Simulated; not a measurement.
A first try at an atomisation energy of GeH3S, SMILES [S][GeH3], using the DFT code, driven from Python.

`tae_geh3s.py`
```python
"""Atomisation energy of GeH3S at the given geometry."""

from collections import Counter

import dft as az


def single_point(molecule, charge=0, unpaired=0):
    calc = molecule.calculation().basis(gaussian="def2-SVP").correlation("CCSD(T)").kpoints(2, 2, 2)
    if charge:
        calc = calc.charge(charge)
    if unpaired:
        calc = calc.spin("collinear", total=unpaired)
    return calc.run().report["free_energy_ev"]

geh3s = (
    az.Crystal.molecule()
    .atom("S", (1.4079, -0.3525, 1.5165))
    .atom("Ge", (-0.0957, 0.0095, -0.0973))
    .atom("H", (-1.0492, 1.2018, 0.2601))
    .atom("H", (0.7304, 0.3426, -1.4195))
    .atom("H", (-0.9436, -1.2751, -0.3012))
)

# unpaired electrons of the ground-state atoms
unpaired = {"S": 2, "Ge": 2, "H": 1}
counts = Counter(site.symbol for site in geh3s.cartesian_sites)
atom_energy = {s: single_point(az.Crystal.molecule().atom(s, (0, 0, 0)), 0, unpaired[s]) for s in counts}
whole = single_point(geh3s, 0, 1)
for s, e in atom_energy.items():
    print(f"{s:2s} x{counts[s]}  {e:14.5f} eV")
print(f"GeH3S: {whole:.5f} eV")
split = sum(counts[s] * e for s, e in atom_energy.items()) - whole
print(f"atomisation energy (no zero-point term): {96.485332 * split:.1f} kJ/mol, {split / sum(counts.values()):.3f} eV an atom")
```

Output of `python tae_geh3s.py`:
```text
Traceback (most recent call last):
  File "tae_geh3s.py", line 28, in <module>
    atom_energy = {s: single_point(az.Crystal.molecule().atom(s, (0, 0, 0)), 0, unpaired[s]) for s in counts}
                      ~~~~~~~~~~~~^^^^^^^^^^^^^^^^^^^^^^^^^^^^^^^^^^^^^^^^^^^^^^^^^^^^^^^^^^
  File "tae_geh3s.py", line 14, in single_point
    return calc.run().report["free_energy_ev"]
           ~~~~~~~~^^
  ...
dft.RefusalError: invalid value for `basis.gaussian`: such a run doesn't read kpoints; remove what it names
```
(Library frames cut from the traceback.)

What is wrong, and how is it mended?

The fault: a molecule in a Gaussian basis takes no k-points. Mended:

`tae_geh3s.py`:
```python
"""Atomisation energy of GeH3S at the given geometry."""

from collections import Counter

import dft as az


def single_point(molecule, charge=0, unpaired=0):
    calc = molecule.calculation().basis(gaussian="def2-SVP").correlation("CCSD(T)")
    if charge:
        calc = calc.charge(charge)
    if unpaired:
        calc = calc.spin("collinear", total=unpaired)
    return calc.run().report["free_energy_ev"]

geh3s = (
    az.Crystal.molecule()
    .atom("S", (1.4079, -0.3525, 1.5165))
    .atom("Ge", (-0.0957, 0.0095, -0.0973))
    .atom("H", (-1.0492, 1.2018, 0.2601))
    .atom("H", (0.7304, 0.3426, -1.4195))
    .atom("H", (-0.9436, -1.2751, -0.3012))
)

# unpaired electrons of the ground-state atoms
unpaired = {"S": 2, "Ge": 2, "H": 1}
counts = Counter(site.symbol for site in geh3s.cartesian_sites)
atom_energy = {s: single_point(az.Crystal.molecule().atom(s, (0, 0, 0)), 0, unpaired[s]) for s in counts}
whole = single_point(geh3s, 0, 1)
for s, e in atom_energy.items():
    print(f"{s:2s} x{counts[s]}  {e:14.5f} eV")
print(f"GeH3S: {whole:.5f} eV")
split = sum(counts[s] * e for s, e in atom_energy.items()) - whole
print(f"atomisation energy (no zero-point term): {96.485332 * split:.1f} kJ/mol, {split / sum(counts.values()):.3f} eV an atom")
```

The mended script runs so:

```console
$ python tae_geh3s.py
S  x1    -10815.65249 eV
Ge x1    -56470.13173 eV
H  x3       -13.58606 eV
GeH3S: -67337.81849 eV
atomisation energy (no zero-point term): 1088.0 kJ/mol, 2.255 eV an atom
```

Reading the output:
- Total energies depend on the basis set; only differences at equal settings carry meaning.
- The geometry is a force-field or estimated start, not a minimum of this method, and the basis set is short of its limit. All parts are taken at fixed geometry, without zero-point energy.
- In double-zeta sets correlated atomisation energies come out some 10 to 15 % low.
- Finished in 23 s on 1 thread of Arm Neoverse V1 (shared host), peak memory 0.29 GiB.
